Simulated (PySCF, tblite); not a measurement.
# C₄H₃N₃S, a complex of two parts: infrared bands, NMR shifts, interaction energy and electronic excitations, part 3 of 3

tblite 0.8.0 and PySCF 2.14.0. Atoms count from 0, parts from 1. Earlier steps stand in the parts before.

## Step 8: Nuclear shieldings: minimum 2 of the search, PBE0/pcSseg-1

What the job is given:

```
{"job": {"kind": "nmr", "xc": "PBE0", "basis": "pcSseg-1", "pop": false}, "charge": 0, "multiplicity": 1, "parts": [{"atoms": "0-4", "charge": 0, "multiplicity": 1}, {"atoms": "5-10", "charge": 0, "multiplicity": 1}]}
N     -2.227709     0.958700     0.448352
C     -1.496760     0.106100     0.205191
S     -0.450391    -1.177479    -0.158047
C      1.000860    -0.265458    -0.240243
N      2.001222     0.296146    -0.305845
C     -5.204933    -2.240826    -0.717068
N     -3.828457    -2.324885    -0.389579
C     -2.704694    -2.397371    -0.115812
H     -5.482138    -1.193055    -0.844310
H     -5.390143    -2.784460    -1.645110
H     -5.795981    -2.680711     0.088090
```

Method: GIAO PBE0/pcSseg-1 NMR shielding, non-relativistic, gas phase.

What it wrote:

```text
coarse grid: 11016 points
cycle   1  E = -715.8323326080  dE =  1.163e+00  |g| = 6.429e-01  |ddm| = 3.443e+00
cycle   2  E = -715.3210022621  dE =  5.113e-01  |g| = 1.632e+00  |ddm| = 1.610e+00
cycle   3  E = -715.9317704871  dE = -6.108e-01  |g| = 7.735e-02  |ddm| = 1.150e+00
cycle   4  E = -715.9318946287  dE = -1.241e-04  |g| = 7.713e-02  |ddm| = 1.161e-01
cycle   5  E = -715.9330547141  dE = -1.160e-03  |g| = 2.595e-02  |ddm| = 6.018e-02
cycle   6  E = -715.9331896147  dE = -1.349e-04  |g| = 4.324e-03  |ddm| = 1.751e-02
cycle   7  E = -715.9331936270  dE = -4.012e-06  |g| = 1.882e-03  |ddm| = 5.829e-03
final grid: 105672 points
cycle   8  E = -715.9810274277  dE = -1.784e-05  |g| = 7.874e-03  |ddm| = 2.393e-02
cycle   9  E = -715.9810073973  dE =  2.003e-05  |g| = 1.228e-02  |ddm| = 1.577e-02
cycle  10  E = -715.9810393620  dE = -3.196e-05  |g| = 3.628e-03  |ddm| = 1.015e-02
cycle  11  E = -715.9810421708  dE = -2.809e-06  |g| = 4.016e-04  |ddm| = 2.255e-03
cycle  12  E = -715.9810421930  dE = -2.221e-08  |g| = 2.479e-04  |ddm| = 4.252e-04
cycle  13  E = -715.9810422058  dE = -1.282e-08  |g| = 5.667e-05  |ddm| = 1.987e-04
cycle  14  E = -715.9810422066  dE = -8.135e-10  |g| = 9.533e-06  |ddm| = 5.720e-05
converged SCF energy = -715.9810422066

GIAO shielding tensors (ppm)
atom      isotropic    diamagn.    paramagn.     s11        s22        s33       span
  0 N      -74.458     339.582    -414.039   -269.793   -220.082    266.502    536.294
  1 C       74.618     266.360    -191.742    -35.218    -31.292    290.364    325.583
  2 S      541.419    1051.223    -509.804    390.376    497.337    736.545    346.169
  3 C       75.163     264.895    -189.732    -38.839    -29.205    293.531    332.370
  4 N      -67.129     338.308    -405.437   -261.219   -214.265    274.099    535.318
  5 C      158.975     242.617     -83.643    141.269    141.832    193.823     52.553
  6 N       82.611     340.862    -258.251    -48.069    -46.101    342.001    390.070
  7 C       16.709     262.761    -246.051   -110.258   -104.970    265.356    375.614
  8 H       28.202      28.976      -0.773     23.546     27.298     33.763     10.218
  9 H       28.320      23.805       4.516     23.800     26.561     34.600     10.800
 10 H       28.305      22.843       5.462     23.730     26.542     34.644     10.914

== part 1 alone, relaxed ==
coarse grid: 5920 points
cycle   1  E = -583.3001523941  dE =  8.895e-01  |g| = 6.505e-01  |ddm| = 2.559e+00
cycle   2  E = -582.6998493710  dE =  6.003e-01  |g| = 1.740e+00  |ddm| = 1.679e+00
cycle   3  E = -583.4068041874  dE = -7.070e-01  |g| = 5.293e-02  |ddm| = 1.226e+00
cycle   4  E = -583.4072150136  dE = -4.108e-04  |g| = 3.857e-02  |ddm| = 8.926e-02
cycle   5  E = -583.4075412324  dE = -3.262e-04  |g| = 4.275e-03  |ddm| = 3.543e-02
cycle   6  E = -583.4075456133  dE = -4.381e-06  |g| = 1.248e-03  |ddm| = 4.955e-03
final grid: 56152 points
cycle   7  E = -583.4380387349  dE = -9.436e-06  |g| = 5.583e-03  |ddm| = 1.849e-02
cycle   8  E = -583.4380358898  dE =  2.845e-06  |g| = 6.451e-03  |ddm| = 1.152e-02
cycle   9  E = -583.4380461080  dE = -1.022e-05  |g| = 1.345e-03  |ddm| = 6.638e-03
cycle  10  E = -583.4380465025  dE = -3.944e-07  |g| = 1.332e-04  |ddm| = 8.048e-04
cycle  11  E = -583.4380465061  dE = -3.673e-09  |g| = 4.180e-05  |ddm| = 1.495e-04
cycle  12  E = -583.4380465062  dE = -6.025e-11  |g| = 3.979e-05  |ddm| = 4.877e-05
cycle  13  E = -583.4380465065  dE = -3.358e-10  |g| = 5.523e-06  |ddm| = 2.585e-05
converged SCF energy = -583.4380465065

GIAO shielding tensors (ppm)
atom      isotropic    diamagn.    paramagn.     s11        s22        s33       span
  0 N      -86.249     335.836    -422.085   -289.632   -234.752    265.637    555.269
  1 C       81.978     264.348    -182.370    -30.103    -17.200    293.235    323.338
  2 S      526.372    1051.363    -524.991    336.916    480.940    761.261    424.345
  3 C       81.976     264.343    -182.367    -30.105    -17.204    293.238    323.343
  4 N      -86.243     335.834    -422.077   -289.606   -234.777    265.654    555.260

== part 2 alone, relaxed ==
coarse grid: 5096 points
cycle   1  E = -132.5124793209  dE =  2.508e-01  |g| = 1.987e-01  |ddm| = 2.087e+00
cycle   2  E = -132.5124867329  dE = -7.412e-06  |g| = 2.034e-01  |ddm| = 4.195e-01
cycle   3  E = -132.5205055110  dE = -8.019e-03  |g| = 1.019e-01  |ddm| = 2.102e-01
cycle   4  E = -132.5226054344  dE = -2.100e-03  |g| = 1.579e-02  |ddm| = 5.856e-02
cycle   5  E = -132.5226581455  dE = -5.271e-05  |g| = 1.893e-03  |ddm| = 1.123e-02
cycle   6  E = -132.5226588891  dE = -7.435e-07  |g| = 8.839e-04  |ddm| = 2.140e-03
final grid: 49528 points
cycle   7  E = -132.5395886623  dE = -1.211e-05  |g| = 3.631e-03  |ddm| = 1.328e-02
cycle   8  E = -132.5395895992  dE = -9.369e-07  |g| = 3.193e-03  |ddm| = 5.389e-03
cycle   9  E = -132.5395919350  dE = -2.336e-06  |g| = 8.796e-04  |ddm| = 2.348e-03
cycle  10  E = -132.5395921103  dE = -1.753e-07  |g| = 1.184e-04  |ddm| = 6.250e-04
cycle  11  E = -132.5395921127  dE = -2.409e-09  |g| = 3.853e-05  |ddm| = 7.866e-05
cycle  12  E = -132.5395921130  dE = -3.326e-10  |g| = 2.729e-06  |ddm| = 2.558e-05
converged SCF energy = -132.5395921130

GIAO shielding tensors (ppm)
atom      isotropic    diamagn.    paramagn.     s11        s22        s33       span
  0 C      159.340     246.038     -86.698    142.958    142.965    192.098     49.140
  1 N       89.859     334.540    -244.681    -43.706    -43.705    356.987    400.693
  2 C        3.724     257.832    -254.108   -124.995   -124.991    261.157    386.152
  3 H       28.334      28.137       0.197     23.984     26.882     34.136     10.152
  4 H       28.333      28.136       0.198     23.983     26.882     34.136     10.153
  5 H       28.334      28.137       0.197     23.983     26.883     34.136     10.153
```

It took 59 s on 1 thread of AMD EPYC, shared host; peak memory 0.81 GiB.

In short: σ C7 16.7, C1 74.6, C3 75.2, C5 159.0, H8 28.20, H10 28.31 ppm.

## Step 9: Interaction energy: minimum 3 of the search, PBE0-D3(BJ)/def2-SVPD

What the job is given:

```
{"job": {"kind": "inter", "xc": "PBE0", "basis": "def2-SVPD", "disp": "d3bj"}, "charge": 0, "multiplicity": 1, "parts": [{"atoms": "0-4", "charge": 0, "multiplicity": 1}, {"atoms": "5-10", "charge": 0, "multiplicity": 1}]}
N     -2.170763     0.787686     0.428194
C     -1.359249     0.031429     0.131687
S     -0.204731    -1.134370    -0.300836
C      1.181594    -0.159705    -0.277059
N      2.147631     0.462049    -0.265577
C      3.156912     0.066965    -3.236556
N      1.757921    -0.067102    -3.431638
C      0.611997    -0.169075    -3.580245
H      3.339111     0.770673    -2.421437
H      3.582090    -0.905321    -2.979265
H      3.619019     0.436783    -4.153979
```

With the program's defaults for keys left out, this is: PBE0-D3(BJ)/def2-SVPD interaction energy, counterpoise and uncorrected, gas phase.

What it wrote:

```text
part 1, own basis, geometry of the cluster
coarse grid: 5920 points
cycle   1  E = -583.0571407666  dE =  8.604e-01  |g| = 6.267e-01  |ddm| = 3.287e+00
cycle   2  E = -582.4785206592  dE =  5.786e-01  |g| = 1.689e+00  |ddm| = 2.473e+00
cycle   3  E = -583.1601416921  dE = -6.816e-01  |g| = 5.239e-02  |ddm| = 1.823e+00
cycle   4  E = -583.1606382969  dE = -4.966e-04  |g| = 3.549e-02  |ddm| = 1.334e-01
cycle   5  E = -583.1609514149  dE = -3.131e-04  |g| = 4.850e-03  |ddm| = 4.738e-02
cycle   6  E = -583.1609574964  dE = -6.082e-06  |g| = 1.577e-03  |ddm| = 7.955e-03
final grid: 56152 points
cycle   7  E = -583.2182601811  dE = -6.069e-06  |g| = 5.770e-03  |ddm| = 3.216e-02
cycle   8  E = -583.2182514367  dE =  8.744e-06  |g| = 8.277e-03  |ddm| = 1.822e-02
cycle   9  E = -583.2182678489  dE = -1.641e-05  |g| = 2.406e-03  |ddm| = 1.084e-02
cycle  10  E = -583.2182691157  dE = -1.267e-06  |g| = 1.799e-04  |ddm| = 2.226e-03
cycle  11  E = -583.2182691170  dE = -1.307e-09  |g| = 1.702e-04  |ddm| = 3.278e-04
cycle  12  E = -583.2182691234  dE = -6.403e-09  |g| = 2.034e-05  |ddm| = 1.741e-04
cycle  13  E = -583.2182691235  dE = -1.215e-10  |g| = 4.240e-06  |ddm| = 3.439e-05
converged SCF energy = -583.2182691235

part 2, own basis, geometry of the cluster
coarse grid: 5096 points
cycle   1  E = -132.4345137249  dE =  2.304e-01  |g| = 1.871e-01  |ddm| = 2.960e+00
cycle   2  E = -132.4326742703  dE =  1.839e-03  |g| = 2.125e-01  |ddm| = 4.989e-01
cycle   3  E = -132.4423075037  dE = -9.633e-03  |g| = 9.296e-02  |ddm| = 2.413e-01
cycle   4  E = -132.4440917892  dE = -1.784e-03  |g| = 1.547e-02  |ddm| = 7.516e-02
cycle   5  E = -132.4441470280  dE = -5.524e-05  |g| = 2.214e-03  |ddm| = 1.880e-02
cycle   6  E = -132.4441481920  dE = -1.164e-06  |g| = 8.709e-04  |ddm| = 3.423e-03
final grid: 49528 points
cycle   7  E = -132.4610582421  dE = -1.030e-05  |g| = 3.271e-03  |ddm| = 2.890e-02
cycle   8  E = -132.4610590125  dE = -7.704e-07  |g| = 2.918e-03  |ddm| = 8.187e-03
cycle   9  E = -132.4610610998  dE = -2.087e-06  |g| = 7.216e-04  |ddm| = 3.306e-03
cycle  10  E = -132.4610612217  dE = -1.219e-07  |g| = 9.093e-05  |ddm| = 5.869e-04
cycle  11  E = -132.4610612232  dE = -1.441e-09  |g| = 3.336e-05  |ddm| = 1.136e-04
cycle  12  E = -132.4610612234  dE = -2.664e-10  |g| = 2.289e-06  |ddm| = 4.189e-05
converged SCF energy = -132.4610612234

part 1, own basis, relaxed alone: E = -583.2182073248 (as before)

part 2, own basis, relaxed alone: E = -132.4610883070 (as before)

cluster
final grid: 105672 points
cycle   1  E = -715.6831863117  dE = -3.818e-03  |g| = 4.493e-02  |ddm| = 1.009e+00
cycle   2  E = -715.6813303163  dE =  1.856e-03  |g| = 1.024e-01  |ddm| = 1.588e-01
cycle   3  E = -715.6836498810  dE = -2.320e-03  |g| = 1.037e-02  |ddm| = 9.881e-02
cycle   4  E = -715.6836704812  dE = -2.060e-05  |g| = 4.970e-03  |ddm| = 1.453e-02
cycle   5  E = -715.6836756321  dE = -5.151e-06  |g| = 1.319e-03  |ddm| = 5.222e-03
cycle   6  E = -715.6836760219  dE = -3.898e-07  |g| = 5.122e-04  |ddm| = 2.210e-03
cycle   7  E = -715.6836760849  dE = -6.295e-08  |g| = 1.764e-04  |ddm| = 6.879e-04
cycle   8  E = -715.6836760911  dE = -6.216e-09  |g| = 5.279e-05  |ddm| = 1.997e-04
cycle   9  E = -715.6836760918  dE = -7.110e-10  |g| = 6.461e-06  |ddm| = 7.164e-05
converged SCF energy = -715.6836760918

part 1 in the basis of the cluster
final grid: 105672 points
cycle   1  E = -583.2194475127  dE = -1.179e-03  |g| = 2.570e-03  |ddm| = 7.478e-01
cycle   2  E = -583.2194505346  dE = -3.022e-06  |g| = 1.790e-03  |ddm| = 3.637e-02
cycle   3  E = -583.2194501574  dE =  3.771e-07  |g| = 2.256e-03  |ddm| = 4.250e-03
cycle   4  E = -583.2194512722  dE = -1.115e-06  |g| = 2.469e-04  |ddm| = 2.256e-03
cycle   5  E = -583.2194512874  dE = -1.525e-08  |g| = 7.835e-05  |ddm| = 4.093e-04
cycle   6  E = -583.2194512889  dE = -1.425e-09  |g| = 3.115e-05  |ddm| = 1.159e-04
cycle   7  E = -583.2194512891  dE = -1.976e-10  |g| = 8.542e-06  |ddm| = 3.650e-05
converged SCF energy = -583.2194512891

part 2 in the basis of the cluster
final grid: 105672 points
cycle   1  E = -132.4618286691  dE = -7.672e-04  |g| = 2.883e-03  |ddm| = 5.596e-01
cycle   2  E = -132.4618322959  dE = -3.627e-06  |g| = 1.821e-03  |ddm| = 2.922e-02
cycle   3  E = -132.4618328598  dE = -5.640e-07  |g| = 1.080e-03  |ddm| = 3.168e-03
cycle   4  E = -132.4618330328  dE = -1.729e-07  |g| = 5.214e-04  |ddm| = 1.238e-03
cycle   5  E = -132.4618331010  dE = -6.817e-08  |g| = 5.453e-05  |ddm| = 5.505e-04
cycle   6  E = -132.4618331017  dE = -7.426e-10  |g| = 7.356e-06  |ddm| = 6.135e-05
converged SCF energy = -132.4618331017

Interaction energy (kcal/mol)
  counterpoise       -3.570
  uncorrected        -4.796
  dispersion part    -2.069
  deformation        -0.021
  binding            -3.590

Decomposition of the uncorrected value (kcal/mol)
  electrostatic      -4.048
  Pauli               4.024
  orbital            -2.703
  dispersion         -2.069

Charge of each part in the cluster: -0.002 0.002
```

Run time: 2.2 min. Hardware: 1 thread of AMD EPYC, shared host; peak memory 0.61 GiB.

In short: -3.57 kcal/mol with counterpoise, basis-set superposition error 1.23.

## Step 10: Nuclear shieldings: minimum 3 of the search, PBE0/pcSseg-1

The job, as its differences from that of step 9:

```diff
@@ -1,2 +1,2 @@
-{"job": {"kind": "inter", "xc": "PBE0", "basis": "def2-SVPD", "disp": "d3bj"}, "charge": 0, "multiplicity": 1, "parts": [{"atoms": "0-4", "charge": 0, "multiplicity": 1}, {"atoms": "5-10", "charge": 0, "multiplicity": 1}]}
+{"job": {"kind": "nmr", "xc": "PBE0", "basis": "pcSseg-1", "pop": false}, "charge": 0, "multiplicity": 1, "parts": [{"atoms": "0-4", "charge": 0, "multiplicity": 1}, {"atoms": "5-10", "charge": 0, "multiplicity": 1}]}
 N     -2.170763     0.787686     0.428194
```

Method: GIAO PBE0/pcSseg-1 NMR shielding, non-relativistic, gas phase.

What it wrote:

```text
coarse grid: 11016 points
cycle   1  E = -715.8237586187  dE =  1.149e+00  |g| = 6.619e-01  |ddm| = 3.314e+00
cycle   2  E = -715.2694742509  dE =  5.543e-01  |g| = 1.690e+00  |ddm| = 1.663e+00
cycle   3  E = -715.9316418492  dE = -6.622e-01  |g| = 8.821e-02  |ddm| = 1.189e+00
cycle   4  E = -715.9323799280  dE = -7.381e-04  |g| = 7.338e-02  |ddm| = 1.398e-01
cycle   5  E = -715.9333832630  dE = -1.003e-03  |g| = 3.111e-02  |ddm| = 6.186e-02
cycle   6  E = -715.9335769974  dE = -1.937e-04  |g| = 4.463e-03  |ddm| = 1.846e-02
cycle   7  E = -715.9335811722  dE = -4.175e-06  |g| = 1.928e-03  |ddm| = 5.005e-03
final grid: 105672 points
cycle   8  E = -715.9814013518  dE = -1.954e-05  |g| = 7.932e-03  |ddm| = 2.453e-02
cycle   9  E = -715.9813856771  dE =  1.567e-05  |g| = 1.151e-02  |ddm| = 1.532e-02
cycle  10  E = -715.9814137601  dE = -2.808e-05  |g| = 3.565e-03  |ddm| = 9.422e-03
cycle  11  E = -715.9814164851  dE = -2.725e-06  |g| = 3.593e-04  |ddm| = 2.166e-03
cycle  12  E = -715.9814165014  dE = -1.632e-08  |g| = 2.429e-04  |ddm| = 3.624e-04
cycle  13  E = -715.9814165135  dE = -1.204e-08  |g| = 5.869e-05  |ddm| = 1.794e-04
cycle  14  E = -715.9814165143  dE = -8.681e-10  |g| = 6.702e-06  |ddm| = 5.238e-05
converged SCF energy = -715.9814165143

GIAO shielding tensors (ppm)
atom      isotropic    diamagn.    paramagn.     s11        s22        s33       span
  0 N      -86.514     337.192    -423.706   -290.779   -233.109    264.347    555.126
  1 C       82.207     265.975    -183.768    -30.164    -16.467    293.252    323.416
  2 S      514.925    1054.273    -539.348    318.404    481.300    745.071    426.668
  3 C       76.669     269.613    -192.944    -38.625    -19.847    288.478    327.103
  4 N      -77.482     340.707    -418.189   -274.531   -216.568    258.652    533.183
  5 C      157.510     245.035     -87.525    139.715    143.519    189.296     49.581
  6 N       82.172     338.300    -256.129    -54.061    -48.677    349.254    403.315
  7 C        5.816     261.024    -255.208   -123.828   -119.330    260.606    384.435
  8 H       27.660      30.908      -3.248     22.936     28.011     32.033      9.097
  9 H       28.518      27.673       0.845     24.619     26.589     34.345      9.726
 10 H       28.353      21.989       6.364     23.655     26.601     34.803     11.148
```

Wall time 48 s (1 thread of AMD EPYC, shared host); peak memory 0.81 GiB.

In short: σ C7 5.8, C3 76.7, C1 82.2, C5 157.5, H8 27.66, H10 28.35 ppm.

## Step 11: Comparing the runs

Energies in kcal/mol, with wall time:

```
                                           run  counterpoise  BSSE  electrostatic  Pauli  orbital  dispersion     time
                         PBE0-D3(BJ)/def2-SVPD         -4.42  1.36          -4.79   4.78    -3.26       -2.50    2 min
minimum 2 of the search, PBE0-D3(BJ)/def2-SVPD         -3.58  1.59         -20.13  29.83   -13.13       -1.74    2 min
minimum 3 of the search, PBE0-D3(BJ)/def2-SVPD         -3.57  1.23          -4.05   4.02    -2.70       -2.07  2.2 min
```

## Step 12: Summary of results

The summary covers parts 1 to 3.

| quantity | value |
| --- | --- |
| binding energy (GFN1-xTB) | -2.93 kcal/mol |
| strongest single infrared mode (GFN1-xTB) | 2316 cm⁻¹ |
| shieldings of C, H, N (PBE0/pcSseg-1) | C7 6.1, C1 76.1, C3 80.7, C5 158.0, H10 27.6, H8 28.3, H9 28.4, N4 -86.2 ppm and more |
| largest proton shift on binding | H10, +0.77 ppm |
| interaction energy, counterpoise (PBE0-D3(BJ)/def2-SVPD) | -4.42 kcal/mol |
| superposition error | 1.36 kcal/mol |
| binding energy (with deformation) | -4.36 kcal/mol |
| ΔG of binding, 298 K, 1 atm (xTB thermal terms) | +4.2 kcal/mol |
| lowest singlet (B3LYP/6-311++G**) | 5.23 eV (237 nm), f = 0.001 |
| brightest single state of those computed | state 5, 6.71 eV, f = 0.021 |
| range of the interaction energy over the runs of this table | -4.42 to -3.57 kcal/mol |

What this shows: In the structure that the search hands on, at its xTB geometry, the leading contact, judged by the atoms' radii, is H10···N0 (weak hydrogen bond, 2.41 Å). No mode is imaginary at GFN1-xTB; the softest lies at 3 cm⁻¹. On binding (GIAO PBE0/pcSseg-1 NMR shielding, non-relativistic, gas phase), H10 moves most among the protons, 0.77 ppm downfield. Of the attraction, electrostatic 45 %, orbital 31 %, dispersion 24 %; Pauli repulsion takes back 4.78 kcal/mol. The terms sum to the uncorrected energy, so the orbital term holds the superposition error. The superposition error is 31 % of the corrected value, so this basis is small for the task. With harmonic xTB thermal terms the free energy of binding in the gas phase is about +4.2 kcal/mol; soft modes make that rough. The geometry is that of tight binding, not a minimum at this level, so the binding values are rough. The first singlet state (HOMO→LUMO 0.65, HOMO−1→LUMO 0.20) lies at 5.23 eV and is dark; of the 6 states computed, the strongest absorption comes from state 5 at 6.71 eV. The interaction energy runs from -4.42 (PBE0-D3(BJ)/def2-SVPD) to -3.57 kcal/mol (minimum 3 of the search, PBE0-D3(BJ)/def2-SVPD).
